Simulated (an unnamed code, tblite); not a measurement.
# The cluster Si₂N₄: a ladder of methods and basis sets

The task here is to estimate one member of a computed series from the others.

The runs use the unnamed code, Gaussian basis; as each input shows.

The runs, in order: GFN1-xTB, GFN2-xTB, PBE-D4/def2-TZVP, r2SCAN-D4/def2-TZVP, B97M-V/def2-TZVP, LDA/def2-TZVP, BHLYP-D4/def2-TZVP, ωB97M-V/def2-TZVP, B2PLYP/def2-TZVP, HSE06-D4/def2-TZVP, B3LYP-D4/def2-TZVP, PBE-D4/def2-SVP, PBE0-D4/def2-SVP, HF/STO-3G, PBE0-D4/def2-TZVPD, PBE-D4/def2-TZVPD, r2SCAN-D4/def2-TZVPD, CCSD(T)/def2-TZVPP, MP2/def2-TZVP, RPA/def2-TZVP.

2 further runs of the same task are left out: 2 set aside as unsound or not needed.

## The geometry

The singlet was relaxed beforehand with r2SCAN-D4/def2-SVP. At that level it is the lowest of the isomers that a small search found.

6 atoms, charge 0, spin multiplicity 1.

Bond lengths: Si1–N3 1.656 Å, Si1–N4 2.073 Å, Si2–N3 1.656 Å, Si2–N6 2.073 Å, N4–N5 1.185 Å, N5–N6 1.185 Å. Angles: N3–Si1–N4 92.6°, N3–Si2–N6 92.6°, Si1–N3–Si2 150.9°, Si1–N4–N5 110.0°, N4–N5–N6 163.9°, Si2–N6–N5 110.0°.

PBE0-D4/def2-TZVP was run before; its log isn't repeated, and its numbers join the tables.

Set-up of the first run:

Tight binding, by tblite at 300 K electronic temperature and without a spin-polarisation term:

```python
tblite.interface.Calculator('GFN1-xTB', numbers, positions, charge=0, uhf=0).singlepoint()
```

Tight binding, by tblite at 300 K electronic temperature and without a spin-polarisation term:

```python
tblite.interface.Calculator('GFN2-xTB', numbers, positions, charge=0, uhf=0).singlepoint()
```

start.molden holds the orbitals of an earlier run on this state, given as this run's starting guess.

in.yaml reads:

```yaml
crystal:
  periodic: [false, false, false]
  atoms:
    - {symbol: Si, position_ang: [-1.844341, 0.270728, -0.201980]}
    - {symbol: Si, position_ang: [0.630308, -1.764400, -0.073950]}
    - {symbol: N, position_ang: [-0.866634, -1.066216, -0.196949]}
    - {symbol: N, position_ang: [-0.246096, 1.555330, 0.102892]}
    - {symbol: N, position_ang: [0.762473, 0.938083, 0.173292]}
    - {symbol: N, position_ang: [1.564291, 0.066475, 0.196704]}
basis:
  gaussian: {orbitals: def2-TZVP, initial_orbitals: start.molden}
hamiltonian: {xc: pbe, dispersion: d4}
scf: {omitted_lower_state_checks: [starts]}
output: {orbitals: {seedname: orbitals}}
```

Command:

```bash
$ dft run in.yaml --threads 4 --pin off --events-out ev --progress --plain --max-ram 3916MiB
```

Among the steps run: PBE-D4/def2-TZVP; r2SCAN-D4/def2-TZVP; B97M-V/def2-TZVP; LDA/def2-TZVP; BHLYP-D4/def2-TZVP; ωB97M-V/def2-TZVP; B2PLYP/def2-TZVP; HSE06-D4/def2-TZVP; B3LYP-D4/def2-TZVP; PBE-D4/def2-SVP; PBE0-D4/def2-SVP; HF/STO-3G; PBE0-D4/def2-TZVPD; PBE-D4/def2-TZVPD; r2SCAN-D4/def2-TZVPD; CCSD(T)/def2-TZVPP; MP2/def2-TZVP; RPA/def2-TZVP.

One table of the session follows, with a row left open; its other results are not shown here.

It belongs to the step «Levels side by side». 

| level | HOMO (eV) | gap (eV) |
| --- | --- | --- |
| HF/STO-3G | -6.16 | 11.49 |
| LDA/def2-TZVP | -6.39 | 2.88 |
| PBE-D4/def2-SVP | -6.20 | 2.91 |
| PBE-D4/def2-TZVP | -6.25 | 2.94 |
| PBE-D4/def2-TZVPD | -6.29 | 2.94 |
| r2SCAN-D4/def2-TZVP | -6.46 | 3.20 |
| r2SCAN-D4/def2-TZVPD | -6.48 | 3.20 |
| B97M-V/def2-TZVP | -6.51 | 3.39 |
| B3LYP-D4/def2-TZVP | ? | ? |
| PBE0-D4/def2-SVP | -7.27 | 4.74 |
| PBE0-D4/def2-TZVP | -7.30 | 4.76 |
| PBE0-D4/def2-TZVPD | -7.32 | 4.76 |
| HSE06-D4/def2-TZVP | -6.91 | 3.99 |
| BHLYP-D4/def2-TZVP | -8.21 | 6.62 |
| ωB97M-V/def2-TZVP | -9.27 | 8.72 |

**Question.** Estimate the row for B3LYP-D4/def2-TZVP.

As computed: HOMO (eV): -7.10; gap (eV): 4.43. In the column «HOMO (eV)» it lies between PBE0-D4/def2-SVP (-7.27) and HSE06-D4/def2-TZVP (-6.91).

Caveats from the session: † marks a level with a doubtful state (flagged, unstable or spin-contaminated).
